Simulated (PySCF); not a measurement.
# C3H10NPSi: runs on many settings

Aim: see how C3H10NPSi (`CP1(=N[SiH3])CC1`) answers to the choice of functional, basis, grid and SCF options, and what happens with inputs that are wrong on purpose.

The runs use PySCF 2.14.0, with density-fitted response routines of our own; the level of theory stands in each step. All values are computed, except where a source is named. Atoms are numbered from 0 throughout.

## (1) The molecule as given

16 atoms, charge 0, multiplicity 1; geometry from: GFN2-xTB.

Bonds of the start (Å): C0–P1 1.82, P1–N2 1.56, N2–Si3 1.72, P1–C4 1.82, C4–C5 1.56, C5–P1 1.82, C0–H6 1.09, C0–H7 1.09, C0–H8 1.09, Si3–H9 1.46, Si3–H10 1.47, Si3–H11 1.47, C4–H12 1.08, C4–H13 1.08, C5–H14 1.08, C5–H15 1.08.

## (2) NMR shieldings: KT3/cc-pVDZ

What the job is given:

```
{"job": {"kind": "nmr", "xc": "KT3", "basis": "cc-pVDZ", "pop": true, "scf": {"guess": "sap", "aux": "def2-universal-jkfit"}}, "charge": 0, "multiplicity": 1}
C     -1.479181    -1.698042     0.138068
P     -0.258554    -0.358120     0.009630
N      1.198526    -0.904984    -0.131455
Si     2.660630     0.002209    -0.219533
C     -0.876342     1.137708     0.843452
C     -1.023646     1.129297    -0.712168
H     -1.301437    -2.238281     1.066161
H     -2.488172    -1.294098     0.121231
H     -1.322943    -2.375950    -0.698696
H      3.672232    -1.032767    -0.405492
H      2.674580     0.958855    -1.337124
H      2.913855     0.775983     1.005261
H     -1.798220     1.127601     1.409226
H     -0.152845     1.839749     1.237030
H     -0.390346     1.827738    -1.243328
H     -2.035735     1.112048    -1.093674
```

With the program's defaults for keys left out, this is: GIAO KT3/cc-pVDZ NMR shielding, non-relativistic, gas phase.

Launch:

```bash
$ OMP_NUM_THREADS=1 python probes_run.py task.json out
```

One launch serves the whole session: the jobs run in the order shown.

Output:

```text
final grid: 122192 points
cycle   1  E = -783.3072230970  dE =  2.698e+01  |g| = 7.076e+00  |ddm| = 2.982e+01
cycle   2  E = -681.5157034815  dE =  1.018e+02  |g| = 1.216e+01  |ddm| = 4.715e+01
cycle   3  E = -801.8447006901  dE = -1.203e+02  |g| = 4.898e+00  |ddm| = 3.699e+01
cycle   4  E = -806.8339117139  dE = -4.989e+00  |g| = 3.546e+00  |ddm| = 2.027e+01
cycle   5  E = -811.1867441969  dE = -4.353e+00  |g| = 2.850e+00  |ddm| = 1.369e+01
cycle   6  E = -813.1086058834  dE = -1.922e+00  |g| = 1.276e+00  |ddm| = 3.960e+00
cycle   7  E = -813.2190725306  dE = -1.105e-01  |g| = 1.022e+00  |ddm| = 2.931e+00
cycle   8  E = -813.5035076569  dE = -2.844e-01  |g| = 3.333e-01  |ddm| = 1.913e+00
cycle   9  E = -813.5151243525  dE = -1.162e-02  |g| = 2.840e-01  |ddm| = 7.195e-01
cycle  10  E = -813.5347305759  dE = -1.961e-02  |g| = 6.754e-02  |ddm| = 4.445e-01
cycle  11  E = -813.5361396961  dE = -1.409e-03  |g| = 1.622e-02  |ddm| = 1.943e-01
cycle  12  E = -813.5362063286  dE = -6.663e-05  |g| = 5.888e-03  |ddm| = 3.696e-02
cycle  13  E = -813.5362178510  dE = -1.152e-05  |g| = 9.943e-04  |ddm| = 1.255e-02
cycle  14  E = -813.5362181396  dE = -2.886e-07  |g| = 2.780e-04  |ddm| = 2.950e-03
cycle  15  E = -813.5362181612  dE = -2.161e-08  |g| = 1.164e-04  |ddm| = 6.891e-04
cycle  16  E = -813.5362181647  dE = -3.458e-09  |g| = 3.785e-05  |ddm| = 2.544e-04
cycle  17  E = -813.5362181650  dE = -3.765e-10  |g| = 7.774e-06  |ddm| = 7.477e-05
converged SCF energy = -813.5362181650

GIAO shielding tensors (ppm)
atom      isotropic    diamagn.    paramagn.     s11        s22        s33       span
  0 C      179.098     247.883     -68.785    153.745    180.703    202.846     49.101
  1 P      495.931     969.901    -473.969    365.349    370.107    752.338    386.989
  2 N      267.121     322.982     -55.861    201.723    261.101    338.538    136.816
  3 Si     478.132     882.619    -404.486    440.909    448.460    545.028    104.119
  4 C      185.270     254.681     -69.411    166.452    186.579    202.779     36.327
  5 C      184.930     254.633     -69.703    166.686    185.906    202.198     35.512
  6 H       29.731      29.573       0.158     26.298     27.711     35.185      8.887
  7 H       31.319      30.766       0.553     26.379     29.340     38.238     11.859
  8 H       29.860      29.418       0.443     26.454     27.859     35.268      8.814
  9 H       27.212      30.083      -2.872     23.250     25.195     33.191      9.941
 10 H       27.077      31.539      -4.462     23.272     25.291     32.668      9.396
 11 H       27.054      31.426      -4.372     23.323     25.103     32.735      9.412
 12 H       30.942      32.611      -1.669     26.174     28.087     38.566     12.392
 13 H       30.154      33.637      -3.482     25.925     28.120     36.419     10.494
 14 H       30.129      33.559      -3.430     25.823     28.134     36.430     10.607
 15 H       30.966      32.587      -1.620     26.207     28.136     38.556     12.349
```

Wall time 1.9 min (1 thread, shared host).

Shifts follow as δ = σ(reference) − σ, with reference shieldings (ppm) from runs at the same level and on the same kind of geometry: ¹H TMS 31.80, ¹³C TMS 196.3, ²⁹Si TMS 415.2, ¹⁵N NH3 270.9, ³¹P PH3 645.9. The references are single molecules in the gas phase, so shifts against H2O, NH3, PH3, H3PO4 or CFCl3 are not on the usual liquid scales and can be off by tens of ppm. Atoms listed in one row are averaged.

| atoms | environment | σ (ppm) | δ (ppm) |
| --- | --- | --- | --- |
| C0 | methyl carbon bonded to P | 179.1 | 17.2 |
| C4, C5 | three-membered-ring carbon | 185.1 | 11.2 |
| H9, H10, H11 | hydrogen on a silicon bonded to N | 27.11 | 4.69 |
| H13, H14 | hydrogen on a three-membered-ring carbon | 30.14 | 1.66 |
| H6, H7, H8 | hydrogen on a methyl carbon bonded to P | 30.30 | 1.50 |
| H12, H15 | hydrogen on a three-membered-ring carbon | 30.95 | 0.85 |
| P1 | phosphorus bonded to 3 C, N, in a 3-membered ring | 495.9 | 150.0 |
| N2 | nitrogen bonded to P, Si | 267.1 | 3.8 |
| Si3 | silicon bonded to N, 3 H | 478.1 | -62.9 |

The run also stored atomic charges by several schemes (e):

| atoms | Mulliken | IAO | Hirshfeld | ESP fit |
| --- | --- | --- | --- | --- |
| C0 | -0.05 | -0.63 | -0.11 | -0.68 |
| P1 | 0.45 | 1.25 | 0.36 | 0.52 |
| N2 | -0.48 | -0.98 | -0.36 | -0.48 |
| Si3 | 0.31 | 0.70 | 0.29 | 0.30 |
| C4, C5 | -0.11 | -0.52 | -0.11 | -0.31 |

Mayer bond orders: C0–P1 1.03, P1–N2 1.69, N2–Si3 1.22, P1–C4 0.91, C4–C5 0.96, C5–P1 0.91.

Ring of atoms P1, C4, C5: NICS(0) -21.1, NICS(1) -5.2, NICS(1)zz -11.1 ppm (means of both faces; NICS(1) differs between them: -6.4 and -4.0).

In rings of three or four atoms NICS is ruled by the nearby σ bonds, so it says little on aromaticity.

Orbitals, density, ELF and potential are computed afterwards from the orbital file.

Frontier orbitals at KT3/cc-pVDZ, with the share of their density that lies nearest to each atom:

| orbital | energy (eV) | lies on |
| --- | --- | --- |
| HOMO | -5.03 | N2 54 %; C4, C5 about 10 % each; P1 6 % |
| LUMO | -0.01 | N2 15 %; P1 13 %; H12, H15 about 10 % each |

ELF in a plane through or near 6 of the atoms.

Ten even steps from ' ' (0.00) to '@' (1.00):
```
                                                        
                                                        
                                                        
                                                        
                              ....                      
                            ..====..                    
                            ++%%##--                    
            ..::..          ++%%##--                    
          ..--====::      ..==++==..                    
          ..::    ..==--++--..::::      ::::            
          ::  %%##..##**##..##::==----%%@@@@==          
      ::##@@++::++::%%--++**..--@@##%%@@@@@@%%          
      ##@@@@@@##::++%%++++##--####--==@@@@@@##          
      %%@@@@@@@@----##%%%%**..--++::::**##**::          
      ==@@@@@@%%..  ==####--  ..==**++::..              
        ++@@@@++    ..----      ::--::..                
                                                        
                                                        
                                                        
                                                        
```
The map spans 12.2 Å across and 9.5 Å up, centred on the molecule. Atoms in the plane (x, y in Å): C0 (1.7, -1.5), P1 (0.3, -0.3), N2 (-1.1, -1.1), Si3 (-2.6, -0.4), H7 (2.7, -0.9), H9 (-3.5, -1.6).

log10 of the density (e/Å³) in the same plane.

Ten even steps from ' ' (-4.0) to '@' (2.3):
```
                                                        
                                                        
                            ......                      
                        ..::::::::::..                  
              ..    ....::----==----::::..              
          ....::::....::--====++====--::..              
      ....::--------::::--==++****++==--::..            
      ..::--======--------==******++==--::..            
    ..::::====++++========++******++==--::....          
    ..::--==++++**++++++++++****++====------::          
    ..::--++++%%%%**++******@@##++++++++====::..        
  ..::--==++**####****####****************==--..        
  ..::--==******++++**%%##**++****####****==--..        
  ..::--==****++++++******++++++**##****++==--..        
    ..::--==++==============--==++**++++==--::          
    ..::::----------------------==++====--::..          
      ....::::::..............::------::::..            
            ..                ....::::....              
                                                        
                                                        
```
The map spans 12.2 Å across and 9.5 Å up, centred on the molecule. Atoms in the plane (x, y in Å): C0 (1.7, -1.5), P1 (0.3, -0.3), N2 (-1.1, -1.1), Si3 (-2.6, -0.4), H7 (2.7, -0.9), H9 (-3.5, -1.6).

On the surface of density 0.002 e/bohr³ the electrostatic potential runs from -1.53 V near N2 to 1.21 V near H7.

## (3) Indirect couplings: PW91/aug-cc-pVDZ

Settings changed since step 2:

```diff
@@ -1,2 +1,2 @@
-{"job": {"kind": "nmr", "xc": "KT3", "basis": "cc-pVDZ", "pop": true, "scf": {"guess": "sap", "aux": "def2-universal-jkfit"}}, "charge": 0, "multiplicity": 1}
+{"job": {"kind": "j", "xc": "PW91", "basis": "aug-cc-pVDZ"}, "charge": 0, "multiplicity": 1}
 C     -1.479181    -1.698042     0.138068
```

With the program's defaults for keys left out, this is: PW91/aug-cc-pVDZ indirect spin-spin coupling, non-relativistic, gas phase.

Output:

```text
coarse grid: 13768 points
cycle   1  E = -805.6128205258  dE =  6.481e-01  |g| = 8.056e-01  |ddm| = 1.093e+01
cycle   2  E = -804.9443157883  dE =  6.685e-01  |g| = 1.738e+00  |ddm| = 4.634e+00
cycle   3  E = -805.7119795316  dE = -7.677e-01  |g| = 4.800e-01  |ddm| = 3.557e+00
cycle   4  E = -805.7731017226  dE = -6.112e-02  |g| = 7.182e-02  |ddm| = 9.850e-01
cycle   5  E = -805.7740104593  dE = -9.087e-04  |g| = 4.464e-02  |ddm| = 2.967e-01
cycle   6  E = -805.7745245611  dE = -5.141e-04  |g| = 1.073e-02  |ddm| = 1.119e-01
cycle   7  E = -805.7745594624  dE = -3.490e-05  |g| = 1.322e-03  |ddm| = 2.836e-02
cycle   8  E = -805.7745599516  dE = -4.892e-07  |g| = 4.609e-04  |ddm| = 4.473e-03
final grid: 122192 points
cycle   9  E = -805.7987413106  dE = -3.841e-05  |g| = 1.135e-02  |ddm| = 3.192e-01
cycle  10  E = -805.7986897250  dE =  5.159e-05  |g| = 1.805e-02  |ddm| = 6.321e-02
cycle  11  E = -805.7987735198  dE = -8.379e-05  |g| = 1.530e-03  |ddm| = 3.792e-02
cycle  12  E = -805.7987740203  dE = -5.005e-07  |g| = 5.185e-04  |ddm| = 3.287e-03
cycle  13  E = -805.7987740769  dE = -5.666e-08  |g| = 2.408e-04  |ddm| = 1.339e-03
cycle  14  E = -805.7987740921  dE = -1.515e-08  |g| = 3.886e-05  |ddm| = 5.037e-04
cycle  15  E = -805.7987740925  dE = -4.245e-10  |g| = 9.754e-06  |ddm| = 1.219e-04
converged SCF energy = -805.7987740925

Indirect spin-spin couplings (Hz)
  i      j    bonds     total        FC       PSO       DSO        SD
  0 C    1 P    1     89.513    88.848    -2.760     0.251     3.173
  0 C    2 N    2     -6.850    -7.047     0.235     0.013    -0.050
  0 C    3 Si   3     -5.978    -5.847    -0.076     0.059    -0.115
  0 C    4 C    2      1.136     1.299    -0.135    -0.027         -
  0 C    5 C    2      1.229     1.406    -0.149    -0.028         -
  0 C    6 H    1    148.397   146.648     0.987     0.763         -
  0 C    7 H    1    144.925   143.106     1.038     0.781         -
  0 C    8 H    1    146.765   145.038     0.963     0.764         -
  0 C    9 H    4     -0.184    -0.071     0.090    -0.204         -
  0 C   12 H    3      0.383     0.338    -0.008     0.053         -
  0 C   13 H    3     -0.152     0.096     0.184    -0.432         -
  0 C   14 H    3     -0.050     0.200     0.183    -0.433         -
  0 C   15 H    3      0.389     0.347    -0.007     0.049         -
  1 P    2 N    1     51.372    40.431    10.761    -0.125     0.305
  1 P    3 Si   2      9.819    10.111    -0.795     0.033     0.470
  1 P    4 C    1     -8.779    -6.230    -2.102     0.256    -0.703
  1 P    5 C    1     -7.165    -4.615    -2.082     0.255    -0.724
  1 P    6 H    2    -14.699   -14.582    -0.318     0.002     0.199
  1 P    7 H    2     -9.485    -9.576    -0.054    -0.039     0.185
  1 P    8 H    2    -15.426   -15.387    -0.269     0.008     0.222
  1 P    9 H    3     49.878    49.639     0.624    -0.572     0.186
  1 P   10 H    3      4.221     4.299     0.011    -0.077    -0.012
  1 P   11 H    3      2.332     2.417     0.014    -0.099    -0.001
  1 P   12 H    2     -8.847    -8.856     0.542    -0.269    -0.264
  1 P   13 H    2     -8.039    -8.049     0.409    -0.192    -0.206
  1 P   14 H    2     -8.176    -8.178     0.416    -0.196    -0.218
  1 P   15 H    2     -8.709    -8.714     0.543    -0.268    -0.271
  2 N    3 Si   1      4.972     6.705    -1.937     0.048     0.156
  2 N    4 C    2     -0.208    -0.211    -0.095     0.038     0.059
  2 N    5 C    2     -0.288    -0.290    -0.093     0.038     0.057
  2 N    6 H    3      0.177     0.214    -0.024     0.005    -0.018
  2 N    7 H    3     -4.245    -4.411    -0.039     0.205    -0.000
  2 N    8 H    3     -0.121    -0.075    -0.007    -0.028    -0.011
  2 N    9 H    2     -8.790    -8.797     0.023     0.009    -0.024
  2 N   10 H    2     -0.409    -0.493    -0.031     0.088     0.027
  2 N   11 H    2     -0.528    -0.610    -0.027     0.084     0.025
  2 N   12 H    3      0.270     0.152    -0.100     0.202     0.016
  2 N   13 H    3      0.071     0.113    -0.120     0.049     0.028
  2 N   14 H    3      0.120     0.161    -0.115     0.048     0.026
  2 N   15 H    3      0.239     0.122    -0.101     0.200     0.017
  3 Si   4 C    3     -0.555    -0.566    -0.017     0.013     0.016
  3 Si   5 C    3     -0.242    -0.251    -0.021     0.014     0.016
  3 Si   6 H    4      0.500     0.470    -0.106     0.166    -0.029
  3 Si   7 H    4     -1.885    -1.949    -0.153     0.254    -0.036
  3 Si   8 H    4      0.406     0.387    -0.110     0.163    -0.034
  3 Si   9 H    1   -176.303  -176.751     0.841    -0.237    -0.156
  3 Si  10 H    1   -155.861  -156.252     0.721    -0.257    -0.073
  3 Si  11 H    1   -158.393  -158.798     0.737    -0.255    -0.078
  4 C    5 C    1     25.201    24.020     0.959     0.221         -
  4 C    6 H    3      0.654     0.780     0.011    -0.137         -
  4 C    7 H    3     -0.355    -0.440    -0.006     0.092         -
  4 C    8 H    3      4.498     4.794     0.157    -0.453         -
  4 C    9 H    4     -0.225    -0.020     0.103    -0.307         -
  4 C   10 H    4      0.245     0.258     0.041    -0.054         -
  4 C   11 H    4      0.520     0.445    -0.031     0.105         -
  4 C   12 H    1    152.542   150.944     0.690     0.908         -
  4 C   13 H    1    155.254   153.687     0.649     0.918         -
  4 C   14 H    2     -3.644    -3.989     0.509    -0.163         -
  4 C   15 H    2     -3.283    -3.654     0.549    -0.178         -
  5 C    6 H    3      4.395     4.688     0.133    -0.426         -
  5 C    7 H    3     -0.207    -0.309    -0.031     0.133         -
  5 C    8 H    3     -0.028     0.134     0.045    -0.207         -
  5 C    9 H    4     -0.265    -0.067     0.098    -0.296         -
  5 C   10 H    4      0.580     0.492    -0.033     0.122         -
  5 C   11 H    4      0.346     0.387     0.056    -0.097         -
  5 C   12 H    2     -3.333    -3.701     0.547    -0.180         -
  5 C   13 H    2     -3.637    -3.985     0.510    -0.162         -
  5 C   14 H    1    155.036   153.482     0.639     0.915         -
  5 C   15 H    1    152.022   150.424     0.691     0.908         -
  6 H    7 H    2    -11.626   -11.459     2.291    -2.458         -
  6 H    8 H    2    -12.183   -12.091     2.243    -2.335         -
  6 H    9 H    5     -0.282    -0.019     0.262    -0.525         -
  6 H   10 H    5     -0.441     0.145     0.514    -1.099         -
  6 H   11 H    5     -0.220     0.056     0.233    -0.509         -
  6 H   13 H    4     -0.469     0.013     0.675    -1.158         -
  6 H   14 H    4      0.872     1.700     1.055    -1.883         -
  6 H   15 H    4     -0.697    -0.256     0.810    -1.250         -
  7 H    8 H    2    -11.595   -11.414     2.296    -2.476         -
  7 H    9 H    5     -0.503     0.007     0.562    -1.072         -
  7 H   10 H    5     -0.390     0.080     0.496    -0.965         -
  7 H   11 H    5     -0.511    -0.029     0.514    -0.995         -
  7 H   12 H    4      0.803     0.297    -0.758     1.265         -
  7 H   13 H    4     -0.336     0.153     0.914    -1.404         -
  7 H   15 H    4      0.848     0.258    -0.927     1.517         -
  8 H    9 H    5     -0.237    -0.030     0.204    -0.412         -
  8 H   10 H    5     -0.347     0.004     0.294    -0.646         -
  8 H   11 H    5     -0.414     0.140     0.493    -1.047         -
  8 H   12 H    4     -0.608    -0.122     0.872    -1.358         -
  8 H   13 H    4      1.041     1.883     1.047    -1.888         -
  8 H   14 H    4     -0.671    -0.135     0.718    -1.254         -
  8 H   15 H    4      0.227     0.303     0.238    -0.315         -
  9 H   10 H    2      2.887     4.516     0.493    -2.122         -
  9 H   11 H    2      3.005     4.647     0.498    -2.140         -
  9 H   12 H    5     -0.721    -0.080     0.583    -1.224         -
  9 H   13 H    5     -0.744    -0.023     0.272    -0.992         -
  9 H   14 H    5     -0.661     0.006     0.255    -0.922         -
  9 H   15 H    5     -0.677    -0.058     0.573    -1.193         -
 10 H   11 H    2      4.767     6.050     0.408    -1.691         -
 10 H   12 H    5     -0.374     0.015     0.624    -1.014         -
 10 H   13 H    5      0.174     0.057    -0.184     0.301         -
 10 H   14 H    5      0.711     0.004    -0.793     1.499         -
 10 H   15 H    5     -0.350    -0.214     0.450    -0.586         -
 11 H   12 H    5     -0.352    -0.218     0.423    -0.558         -
 11 H   13 H    5      0.687     0.037    -0.734     1.384         -
 11 H   15 H    5     -0.450    -0.020     0.630    -1.060         -
 12 H   13 H    2     -8.974    -8.735     2.309    -2.548         -
 12 H   14 H    3      4.193     4.726     1.766    -2.298         -
 12 H   15 H    3      9.393     9.031     0.336     0.027         -
 13 H   14 H    3      8.884     8.448     0.273     0.164         -
 13 H   15 H    3      4.250     4.782     1.768    -2.300         -
 14 H   15 H    2     -8.935    -8.696     2.308    -2.547         -
```

It took 2.4 min on 1 thread, shared host.

This basis has no tight s functions, so the Fermi-contact terms are rough.

Couplings of 1 Hz or more, nine at most for each number of bonds, with means over like pairs (isotopes 13C, 1H, 15N, 31P, 29Si):

| pair | bonds | J (Hz) | Fermi contact (Hz) | dihedral (°) |
| --- | --- | --- | --- | --- |
| Si3–H9 | 1 | -163.5 | -163.9 | – |
| C4–H13 | 1 | 155.1 | 153.6 | – |
| C4–H12 | 1 | 152.3 | 150.7 | – |
| C0–H6 | 1 | 146.7 | 144.9 | – |
| C0–P1 | 1 | 89.5 | 88.8 | – |
| P1–N2 | 1 | 51.4 | 40.4 | – |
| C4–C5 | 1 | 25.2 | 24.0 | – |
| P1–C4 | 1 | -8.0 | -5.4 | – |
| N2–Si3 | 1 | 5.0 | 6.7 | – |
| P1–H6 | 2 | -13.2 | -13.2 | – |
| H6–H7 | 2 | -11.8 | -11.7 | – |
| P1–Si3 | 2 | 9.8 | 10.1 | – |
| H12–H13 | 2 | -9.0 | -8.7 | – |
| P1–H12 | 2 | -8.8 | -8.8 | – |
| P1–H13 | 2 | -8.1 | -8.1 | – |
| C0–N2 | 2 | -6.8 | -7.0 | – |
| C4–H14 | 2 | -3.6 | -4.0 | – |
| H9–H10 | 2 | 3.6 | 5.1 | – |
| P1–H9 | 3 | 18.8 | 18.8 | – |
| H12–H15 | 3 | 9.4 | 9.0 | 0 |
| H13–H14 | 3 | 8.9 | 8.4 | 0 |
| C0–Si3 | 3 | -6.0 | -5.8 | -177 |
| H12–H14 | 3 | 4.2 | 4.8 | 135 |
| C4–H6 | 3 | 1.5 | 1.6 | – |
| N2–H6 | 3 | -1.4 | -1.4 | – |

The spin-dipole term was solved for some atoms only; pairs without it lack that part.

Quadrupole couplings from the field gradients of the same density:

| atom | isotope | eQq/h (MHz) | η |
| --- | --- | --- | --- |
| N2 | 14N | 2.516 | 0.56 |

Shifts (KT3/cc-pVDZ, unscaled) and these couplings together give the proton spectrum at 500 MHz below.

¹H NMR δ 4.69 (d, J = 18.8 Hz, 3H), 1.66 (m, 2H), 1.50 (d, J = 13.2 Hz, 3H), 0.85 (m, 2H).

[end of part 1 of 2]
